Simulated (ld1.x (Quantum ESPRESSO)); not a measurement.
# Gold: generating and testing an RRKJ potential

Task: generate the file, and judge it by its errors in other configurations, its logarithmic derivatives, its ghosts and its cutoff.

Method: ld1.x (Quantum ESPRESSO) 7.5, PBEsol, scalar-relativistic.

## Step 1: The atom and the settings

Typed settings, in words:

* element: gold (Au, Z = 79)
* type: norm-conserving RRKJ (Kleinman–Bylander form)
* frozen core: [Xe] 4f14
* valence charge: 11
* reference configuration: 5d10 6s1 6p0
* partial waves: 6s (bound): rc 2.00 bohr; 6p (bound, empty): rc 3.40 bohr; 5f channel at -0.2 Ry: rc 3.50 bohr; 5d (bound): rc 1.20 bohr
* local potential: the d channel
* core correction: Bessel-smoothed model core inside 1.00 bohr

## Step 2: Generating the potential

Au.in reads:

```
 &input
   title='Au', zed=79., rel=1, dft='PBESOL', iswitch=3,
   config='[Xe] 4f14 5d10 5f-2 6s1 6p0',
   nld=4, rlderiv=3.80, eminld=-3.0, emaxld=5.0, deld=0.02
 /
 &inputp
   pseudotype=2, tm=.false., rho0=0.005, lloc=2,
   nlcc=.true., new_core_ps=.true., rcore=1.00,
   file_pseudopw='Au.UPF', file_wfcaegen='ae.wfc', file_wfcncgen='nc.wfc', file_beta='beta', file_chi='chi'
 /
4
6S  1  0   1.00   0.00  2.00  2.00  0.0
6P  2  1   0.00   0.00  3.40  3.40  0.0
5F  4  3  -2.00  -0.20  3.50  3.50  0.0
5D  3  2  10.00   0.00  1.20  1.20  0.0
 &test
   configts(1)='5d10 6s1 6p0'
 /
```

Run with:

```bash
ld1.x < Au.in > Au.out
```

The output, Au.out (without the banner and most projector matrices):

```text
     Program LD1 v.7.5
     --------------------------- All-electron run ----------------------------

     Au
     scalar relativistic calculation

     atomic number is 79.00
     dft =PBESOL   lsd =0 sic =0 latt =0  beta=0.20 tr2=1.0E-14
     Exchange-correlation= PBESOL
                           (   1   4  10   8   0   0   0)
     mesh =1279 r(mesh) = 100.03820 a.u. xmin = -7.00 dx = 0.01250
     1 Ry =  13.60569312 eV, c = 137.03599908

     n l     nl                  e(Ry)          e(Ha)          e(eV)
     1 0     1S 1( 2.00)     -5935.7576     -2967.8788    -80760.0967
     2 0     2S 1( 2.00)     -1047.3077      -523.6538    -14249.3469
     2 1     2P 1( 6.00)      -905.3791      -452.6896    -12318.3104
     3 0     3S 1( 2.00)      -247.1762      -123.5881     -3363.0041
     3 1     3P 1( 6.00)      -206.0203      -103.0101     -2803.0489
     4 0     4S 1( 2.00)       -53.6236       -26.8118      -729.5858
     4 1     4P 1( 6.00)       -40.1299       -20.0650      -545.9954
     3 2     3D 1(10.00)      -162.0761       -81.0381     -2205.1580
     5 0     5S 1( 2.00)        -7.9699        -3.9850      -108.4366
     5 1     5P 1( 6.00)        -4.3955        -2.1978       -59.8042
     4 2     4D 1(10.00)       -23.9421       -11.9710      -325.7487
     4 3     4F 1(14.00)        -5.9675        -2.9838       -81.1921
     5 2     5D 1(10.00)        -0.5072        -0.2536        -6.9013
     6 0     6S 1( 1.00)        -0.4263        -0.2131        -5.7999
     6 1     6P 1( 0.00)        -0.0516        -0.0258        -0.7020

     final scf error:  5.2E-15 reached in  36 iterations

     Etot =  -38013.230814 Ry,  -19006.615407 Ha, -517196.353070 eV

     Ekin =   42540.318734 Ry,   21270.159367 Ha,  578790.522046 eV
     Encl =  -94610.850843 Ry,  -47305.425422 Ha,-1287246.202682 eV
     Eh   =   14771.373626 Ry,    7385.686813 Ha,  200974.776560 eV
     Exc  =    -714.072330 Ry,    -357.036165 Ha,   -9715.448995 eV

     normalization and overlap integrals

     s(1S/1S) =  1.000000  <r> =   0.0169  <r2> =    0.0004  r(max) =   0.0104
     s(2S/2S) =  1.000000  <r> =   0.0711  <r2> =    0.0060  r(max) =   0.0604
     s(2P/2P) =  1.000000  <r> =   0.0643  <r2> =    0.0050  r(max) =   0.0501
     s(3S/3S) =  1.000000  <r> =   0.1839  <r2> =    0.0387  r(max) =   0.1704
     s(3P/3P) =  1.000000  <r> =   0.1852  <r2> =    0.0398  r(max) =   0.1683
     s(4S/4S) =  1.000000  <r> =   0.4071  <r2> =    0.1870  r(max) =   0.3841
     s(4P/4P) =  1.000000  <r> =   0.4337  <r2> =    0.2138  r(max) =   0.4038
     s(3D/3D) =  1.000000  <r> =   0.1677  <r2> =    0.0329  r(max) =   0.1378
     s(5S/5S) =  1.000000  <r> =   0.9266  <r2> =    0.9637  r(max) =   0.8441
     s(5P/5P) =  1.000000  <r> =   1.0729  <r2> =    1.3036  r(max) =   0.9565
     s(4D/4D) =  1.000000  <r> =   0.4585  <r2> =    0.2429  r(max) =   0.4088
     s(4F/4F) =  1.000000  <r> =   0.4987  <r2> =    0.3016  r(max) =   0.3746
     s(5D/5D) =  1.000000  <r> =   1.6192  <r2> =    3.1812  r(max) =   1.2129
     s(6S/6S) =  1.000000  <r> =   2.8452  <r2> =    9.3488  r(max) =   2.3234
     s(6P/6P) =  1.000000  <r> =   5.0741  <r2> =   31.6865  r(max) =   3.5539

     ------------------------ End of All-electron run ------------------------

     --------------------- Generating NC pseudopotential ---------------------

      Generating local pot.: lloc=2, matching radius rcloc =   1.2000

      Computing core charge for nlcc:

       r > 1.01 : true rho core
      Core charge pseudized with two Bessel functions
      Integrated core pseudo-charge :  19.70

      Wfc   6S  rcut= 2.025  Estimated cut-off energy=       10.25 Ry
      Using 4 Bessel functions for this wfc, rho(0) = 0.005
      This function has    0 nodes for 0 < r <    2.025

      Wfc   6P  rcut= 3.423  Estimated cut-off energy=       14.78 Ry
      This function has    0 nodes for 0 < r <    3.423

      Wfc   5F  rcut= 3.510  Estimated cut-off energy=       22.44 Ry
      This function has    0 nodes for 0 < r <    3.510

     ------------------- End of pseudopotential generation -------------------

     [... the all-electron block is printed once more ...]


     Computing logarithmic derivative in   3.80692
     Computing logarithmic derivative in   3.80692
     Computing the partial wave expansion
     R is outside the sphere for l=    0 j= 0.00
     R is outside the sphere for l=    1 j= 0.00
       no projector for channel:   2
     R is outside the sphere for l=    3 j= 0.00

     ---------------------- Testing the pseudopotential ----------------------

     Au
     scalar relativistic calculation

     atomic number is 79.00   valence charge is 11.00
     dft =PBESOL   lsd =0 sic =0 latt =0  beta=0.20 tr2=1.0E-14
     mesh =1279 r(mesh) = 100.03820 xmin = -7.00 dx = 0.01250

     n l     nl             e AE (Ry)        e PS (Ry)    De AE-PS (Ry)
     3 2     5D   1(10.00)       -0.50724       -0.50720       -0.00004
     1 0     6S   1( 1.00)       -0.42628       -0.42628        0.00000
     2 1     6P   1( 0.00)       -0.05160       -0.05160        0.00000

     eps = 3.5E-15  iter = 11

     Etot =  -38013.230814 Ry,  -19006.615407 Ha, -517196.353070 eV
     Etotps =  -113.832454 Ry,     -56.916227 Ha,   -1548.769433 eV

     Ekin =      49.220490 Ry,      24.610245 Ha,     669.678887 eV
     Encl =    -166.391172 Ry,     -83.195586 Ha,   -2263.867228 eV
     Ehrt =      64.126417 Ry,      32.063208 Ha,     872.484347 eV
     Ecxc =     -61.341339 Ry,     -30.670670 Ha,    -834.591440 eV
     (Ecc =     -46.006657 Ry,     -23.003329 Ha,    -625.952463 eV)
     Epseu=       0.553151 Ry,       0.276575 Ha,       7.526001 eV

     ---------------------- End of pseudopotential test ----------------------
```

It took 2.1 s on 1 thread of Neoverse-V1, shared host. This counts the later configuration tests of the new file too.

Partial waves on a coarse radial grid (AE all-electron, PS pseudo):

| r (bohr) | 6s AE | 6s PS | 6p AE | 6p PS |
| --- | --- | --- | --- | --- |
| 0.175 | -0.0831 | 0.0414 | -0.0441 | 0.0008 |
| 0.350 | 0.1851 | 0.0709 | 0.1015 | 0.0036 |
| 0.525 | -0.1145 | 0.0869 | -0.0188 | 0.0096 |
| 0.700 | -0.3023 | 0.1013 | -0.1396 | 0.0201 |
| 0.875 | -0.2500 | 0.1320 | -0.1668 | 0.0368 |
| 1.050 | -0.0717 | 0.1915 | -0.1239 | 0.0607 |
| 1.225 | 0.1330 | 0.2784 | -0.0474 | 0.0922 |
| 1.400 | 0.3140 | 0.3797 | 0.0380 | 0.1306 |
| 1.575 | 0.4547 | 0.4777 | 0.1198 | 0.1743 |
| 1.750 | 0.5541 | 0.5592 | 0.1925 | 0.2209 |
| 1.925 | 0.6178 | 0.6180 | 0.2545 | 0.2677 |
| 2.100 | 0.6526 | 0.6526 | 0.3059 | 0.3118 |
| 2.275 | 0.6652 | 0.6652 | 0.3478 | 0.3509 |
| 2.450 | 0.6612 | 0.6612 | 0.3811 | 0.3837 |
| 2.625 | 0.6452 | 0.6452 | 0.4071 | 0.4095 |
| 2.800 | 0.6207 | 0.6207 | 0.4267 | 0.4286 |
| 2.975 | 0.5906 | 0.5906 | 0.4409 | 0.4420 |
| 3.150 | 0.5569 | 0.5569 | 0.4505 | 0.4508 |
| 3.325 | 0.5214 | 0.5214 | 0.4562 | 0.4562 |
| 3.500 | 0.4853 | 0.4853 | 0.4586 | 0.4586 |
| 3.675 | 0.4494 | 0.4494 | 0.4584 | 0.4584 |
| 3.850 | 0.4145 | 0.4145 | 0.4560 | 0.4560 |
| 4.025 | 0.3810 | 0.3810 | 0.4518 | 0.4518 |
| 4.200 | 0.3492 | 0.3492 | 0.4461 | 0.4461 |
| 4.375 | 0.3193 | 0.3193 | 0.4393 | 0.4393 |
| 4.550 | 0.2913 | 0.2913 | 0.4315 | 0.4315 |

## Step 3: Configuration tests

Au.test.in reads:

```
 &input
   title='Au', zed=79., rel=1, dft='PBESOL', iswitch=2,
   config='[Xe] 4f14 5d10 5f-2 6s1 6p0'
 /
 &test
   file_pseudo='Au.UPF', nconf=8,
   configts(1)='5d10 6s1 6p0',
   configts(2)='5d10 6s0 6p0',
   configts(3)='5d9 6s0 6p0',
   configts(4)='5d8 6s0 6p0',
   configts(5)='5d9 6s1 6p1',
   configts(6)='5d7 6s0 6p0',
   configts(7)='5d9 6s1 6p0',
   configts(8)='5d10 6s0.5 6p0'
 /
```

Run with:

```bash
ld1.x < Au.test.in > Au.test.out
```

Au.test.out, the pseudopotential blocks, each with the warnings that came before it:

```text
     ---------------------- Testing the pseudopotential ----------------------

     Au
     scalar relativistic calculation

     atomic number is 79.00   valence charge is 11.00
     dft =PBESOL   lsd =0 sic =0 latt =0  beta=0.20 tr2=1.0E-14
     mesh =1279 r(mesh) = 100.03820 xmin = -7.00 dx = 0.01250

     n l     nl             e AE (Ry)        e PS (Ry)    De AE-PS (Ry)
     3 2     5D   1(10.00)       -0.50724       -0.50720       -0.00004
     1 0     6S   1( 1.00)       -0.42628       -0.42628        0.00000
     2 1     6P   1( 0.00)       -0.05160       -0.05160        0.00000

     eps = 5.5E-15  iter =  9

     Etot =  -38013.230814 Ry,  -19006.615407 Ha, -517196.353070 eV
     Etotps =  -113.832455 Ry,     -56.916228 Ha,   -1548.769454 eV

     Ekin =      49.220488 Ry,      24.610244 Ha,     669.678852 eV
     Encl =    -166.391172 Ry,     -83.195586 Ha,   -2263.867218 eV
     Ehrt =      64.126417 Ry,      32.063208 Ha,     872.484348 eV
     Ecxc =     -61.341339 Ry,     -30.670670 Ha,    -834.591439 eV
     (Ecc =     -46.006657 Ry,     -23.003329 Ha,    -625.952463 eV)
     Epseu=       0.553151 Ry,       0.276575 Ha,       7.526002 eV

     ---------------------- End of pseudopotential test ----------------------

     Warning: n=2, l=1 expected 0 nodes, found 1
     ---------------------- Testing the pseudopotential ----------------------

     Au
     [...]
     n l     nl             e AE (Ry)        e PS (Ry)    De AE-PS (Ry)
     3 2     5D   1(10.00)       -1.12868       -1.12744       -0.00123
     1 0     6S   1( 0.00)       -0.97196       -0.97424        0.00227
     2 1     6P   1( 0.00)       -0.48608       -0.62815        0.14207  !

     eps = 1.3E-16  iter =  9

     Etot =  -38012.537066 Ry,  -19006.268533 Ha, -517186.914144 eV
     Etotps =  -113.137433 Ry,     -56.568716 Ha,   -1539.313193 eV
     dEtot_ae =       0.693748 Ry
     dEtot_ps =       0.695022 Ry,   Delta E=      -0.001274 Ry

     [...]
     ---------------------- End of pseudopotential test ----------------------

     ---------------------- Testing the pseudopotential ----------------------

     Au
     [...]
     n l     nl             e AE (Ry)        e PS (Ry)    De AE-PS (Ry)
     3 2     5D   1( 9.00)       -2.01124       -2.01453        0.00329
     1 0     6S   1( 0.00)       -1.67248       -1.67389        0.00142
     2 1     6P   1( 0.00)       -1.06545       -1.06545        0.00000

     eps = 9.8E-15  iter = 14

     Etot =  -38010.976112 Ry,  -19005.488056 Ha, -517165.676280 eV
     Etotps =  -111.575718 Ry,     -55.787859 Ha,   -1518.064982 eV
     dEtot_ae =       2.254702 Ry
     dEtot_ps =       2.256737 Ry,   Delta E=      -0.002035 Ry

     [...]
     ---------------------- End of pseudopotential test ----------------------

     ---------------------- Testing the pseudopotential ----------------------

     Au
     [...]
     n l     nl             e AE (Ry)        e PS (Ry)    De AE-PS (Ry)
     3 2     5D   1( 8.00)       -2.98828       -3.00289        0.01460  !
     1 0     6S   1( 0.00)       -2.44354       -2.44514        0.00159
     2 1     6P   1( 0.00)       -1.72646       -1.72646        0.00000

     eps = 3.0E-15  iter =  7

     Etot =  -38008.483989 Ry,  -19004.241994 Ha, -517131.769223 eV
     Etotps =  -109.074714 Ry,     -54.537357 Ha,   -1484.037080 eV
     dEtot_ae =       4.746825 Ry
     dEtot_ps =       4.757742 Ry,   Delta E=      -0.010917 Ry

     [...]
     ---------------------- End of pseudopotential test ----------------------

     BEWARE! Errors in PS-KS equations
     Warning: n=1, l=0 expected 0 nodes, found 1
     ---------------------- Testing the pseudopotential ----------------------

     Au
     [...]
     n l     nl             e AE (Ry)        e PS (Ry)    De AE-PS (Ry)
     3 2     5D   1( 9.00)       -0.80869       -1.30575        0.49706  !
     1 0     6S   1( 1.00)       -0.60217       -1.05670        0.45453  !
     2 1     6P   1( 1.00)       -0.15298       -0.15298        0.00000

     eps = 4.9E-15  iter = 23

     Etot =  -38012.675221 Ry,  -19006.337610 Ha, -517188.793837 eV
     Etotps =  -113.090380 Ry,     -56.545190 Ha,   -1538.673007 eV
     dEtot_ae =       0.555593 Ry
     dEtot_ps =       0.742075 Ry,   Delta E=      -0.186482 Ry

     [...]
     ---------------------- End of pseudopotential test ----------------------

     ---------------------- Testing the pseudopotential ----------------------

     Au
     [...]
     n l     nl             e AE (Ry)        e PS (Ry)    De AE-PS (Ry)
     3 2     5D   1( 7.00)       -4.04343       -4.07746        0.03403  !
     1 0     6S   1( 0.00)       -3.27381       -3.27745        0.00364
     2 1     6P   1( 0.00)       -2.45371       -2.45371        0.00000

     eps = 1.7E-15  iter =  7

     Etot =  -38004.975084 Ry,  -19002.487542 Ha, -517084.028135 eV
     Etotps =  -105.541235 Ry,     -52.770617 Ha,   -1435.961649 eV
     dEtot_ae =       8.255730 Ry
     dEtot_ps =       8.291221 Ry,   Delta E=      -0.035490 Ry

     [...]
     ---------------------- End of pseudopotential test ----------------------

     ---------------------- Testing the pseudopotential ----------------------

     Au
     [...]
     n l     nl             e AE (Ry)        e PS (Ry)    De AE-PS (Ry)
     3 2     5D   1( 9.00)       -1.30155       -1.30575        0.00420
     1 0     6S   1( 1.00)       -1.05805       -1.05670       -0.00135
     2 1     6P   1( 0.00)       -0.53816       -0.53816        0.00000

     eps = 1.8E-16  iter = 10

     Etot =  -38012.337452 Ry,  -19006.168726 Ha, -517184.198260 eV
     Etotps =  -112.937399 Ry,     -56.468699 Ha,   -1536.591591 eV
     dEtot_ae =       0.893362 Ry
     dEtot_ps =       0.895056 Ry,   Delta E=      -0.001694 Ry

     [...]
     ---------------------- End of pseudopotential test ----------------------

     ---------------------- Testing the pseudopotential ----------------------

     Au
     [...]
     n l     nl             e AE (Ry)        e PS (Ry)    De AE-PS (Ry)
     3 2     5D   1(10.00)       -0.80784       -0.80717       -0.00066
     1 0     6S   1( 0.50)       -0.69146       -0.69241        0.00095
     2 1     6P   1( 0.00)       -0.25666       -0.30131        0.04465  !

     eps = 4.2E-16  iter = 12

     Etot =  -38012.952200 Ry,  -19006.476100 Ha, -517192.562334 eV
     Etotps =  -113.553509 Ry,     -56.776755 Ha,   -1544.974201 eV
     dEtot_ae =       0.278614 Ry
     dEtot_ps =       0.278946 Ry,   Delta E=      -0.000332 Ry

     [...]
     ---------------------- End of pseudopotential test ----------------------
```

1 test gave no usable energy difference (5d9 6s1 6p1).

Energies count from the reference configuration 5d10 6s1 6p0; the error is all-electron less pseudo. A star marks tests that logged a warning.

| valence configuration | charge | ΔE all-electron (eV) | error AE − PS (meV) |
| --- | --- | --- | --- |
| 5d10 6s0 6p0 * | +1 | 9.439 | -17 |
| 5d9 6s0 6p0 | +2 | 30.677 | -28 |
| 5d8 6s0 6p0 | +3 | 64.584 | -149 |
| 5d7 6s0 6p0 | +4 | 112.325 | -483 |
| 5d9 6s1 6p0 | +1 | 12.155 | -23 |
| 5d10 6s0.5 6p0 | +0.5 | 3.791 | -4.5 |

## Step 4: Does it scatter like the atom?

Taken from the files of the generation run. The phase is arctan(r·u′/u) with u = r·R, unwrapped, with energies in Ry. A pole is an energy at which the radial function vanishes at the test radius. The pseudo phase is shifted by a multiple of π to meet the all-electron one at the reference energy. Levels narrower than the energy grid can be missing from the poles. 

| channel | radius (bohr) | reference (Ry) | poles AE | poles PS | window around the reference with phases within 0.05 rad (Ry) | largest difference near zero (rad) |
| --- | --- | --- | --- | --- | --- | --- |
| s | 3.81 | -0.43 | -0.09, 3.41 | -0.09, 3.27 | below 1.3 | 0.005 |
| p | 3.81 | -0.05 | 0.76, 4.56 | -0.88, 0.77, 4.49 | -0.9 to 2.2 | 0.021 |
| d | 3.81 | -0.51 | -0.47, 2.23 | -0.47, 2.22 | below 3.9 | 0.003 |
| f | 3.81 | -0.20 | 2.07, 4.89 | 2.26 | below 1.0 | 0.013 |

Phases (rad) along the scan:

| E (Ry) | p AE | p PS | d AE | d PS |
| --- | --- | --- | --- | --- |
| -3.00 | 1.414 | 4.555 | 1.422 | 1.422 |
| -2.52 | 1.398 | 4.539 | 1.409 | 1.409 |
| -2.04 | 1.376 | 4.517 | 1.392 | 1.392 |
| -1.56 | 1.343 | 4.484 | 1.367 | 1.367 |
| -1.08 | 1.285 | 4.423 | 1.323 | 1.323 |
| -0.60 | 1.143 | 1.147 | 1.020 | 1.020 |
| -0.12 | 0.266 | 0.266 | -1.861 | -1.861 |
| 0.36 | -1.362 | -1.360 | -2.102 | -2.102 |
| 0.84 | -1.595 | -1.592 | -3.265 | -3.268 |
| 1.32 | -1.717 | -1.712 | -4.401 | -4.402 |
| 1.80 | -1.888 | -1.875 | -4.624 | -4.625 |
| 2.28 | -2.603 | -2.522 | -4.722 | -4.722 |
| 2.76 | -4.238 | -4.216 | -4.796 | -4.798 |
| 3.24 | -4.530 | -4.529 | -4.891 | -4.894 |
| 3.72 | -4.628 | -4.630 | -5.119 | -5.134 |
| 4.20 | -4.682 | -4.686 | -6.644 | -6.739 |
| 4.68 | -4.721 | -4.728 | -7.565 | -7.578 |

## Step 5: Plane-wave convergence, by spherical Bessel functions

A separate test, outside the generator: the pseudo-atom's Hamiltonian at the reference potential is diagonalised in spherical Bessel functions j_l(qr) that vanish at 20 bohr, with q² up to the cutoff.

All-electron valence levels (Ry): 6s -0.4263, 6p -0.0516, 5d -0.5072. The lowest levels of each channel (Ry) by cutoff; the last column sums, over occupied levels, occupation times the distance from the level at 400 Ry. A positive value at high cutoff is not a bound level.

| cutoff (Ry) | s #1 | s #2 | p #1 | p #2 | f #1 | d #1 | Σ f·Δε (mRy) |
| --- | --- | --- | --- | --- | --- | --- | --- |
| 8 | -0.6424 | -0.3251 | -0.0511 | 0.0585 | 0.1153 | 0.0533 | 5706.0 |
| 15 | -3.1539 | -0.4104 | -0.0515 | 0.0583 | -0.6944 | -0.1773 | 3315.2 |
| 30 | -4.3643 | -0.4255 | -0.8379 | -0.0515 | -3.2787 | -0.4826 | 246.8 |
| 45 | -4.3937 | -0.4263 | -0.8797 | -0.0515 | -3.4667 | -0.5065 | 7.0 |
| 70 | -4.3955 | -0.4263 | -0.8805 | -0.0515 | -3.4673 | -0.5070 | 1.9 |
| 80 | -4.3956 | -0.4263 | -0.8807 | -0.0515 | -3.4705 | -0.5071 | 0.8 |
| 100 | -4.3957 | -0.4263 | -0.8807 | -0.0515 | -3.4711 | -0.5072 | 0.4 |
| 400 | -4.3957 | -0.4263 | -0.8808 | -0.0515 | -3.4717 | -0.5072 | 0.0 |

The sum stays within 10 mRy from 45 Ry and within 1 mRy from 80 Ry. The sum leaves out empty levels, which can need more. Ghost test: ghost states, bound below the all-electron valence or empty levels of the same l: s at -59.8 eV, f at -47.2 eV, p at -12.0 eV.

## Step 6: Outcome

| quantity | value |
| --- | --- |
| cutoffs for 10 and 1 mRy, occupied levels | 45 Ry and 80 Ry |
| bound ghosts | s at -59.81 eV, f at -47.23 eV, p at -11.98 eV |
| largest test error (AE − PS) | -483 meV, for 5d7 6s0 6p0 (1 test unsolved) |
| largest phase difference near zero energy, channels read | 0.021 rad |

A bound ghost (s, f, p) makes it unfit for use: electrons can fall into a state that the atom doesn't have. By total energies transferability is poor: the largest error is 483 meV on 112.3 eV, for 5d7 6s0 6p0. That test lies far up in energy; among those under 40 eV, nearer to bonding, the largest error is 28 meV. Of the tests 1 gave no usable energy difference, which is a warning in itself. It counts as of middling hardness, with 45 Ry needed at the looser tolerance. The slowest occupied level is 5d: taken alone it needs 45 Ry to come within 1 mRy, against 30 Ry for 6s. The pseudo curves have a pole with no partner nearby in the atom's: p at -0.88 Ry.
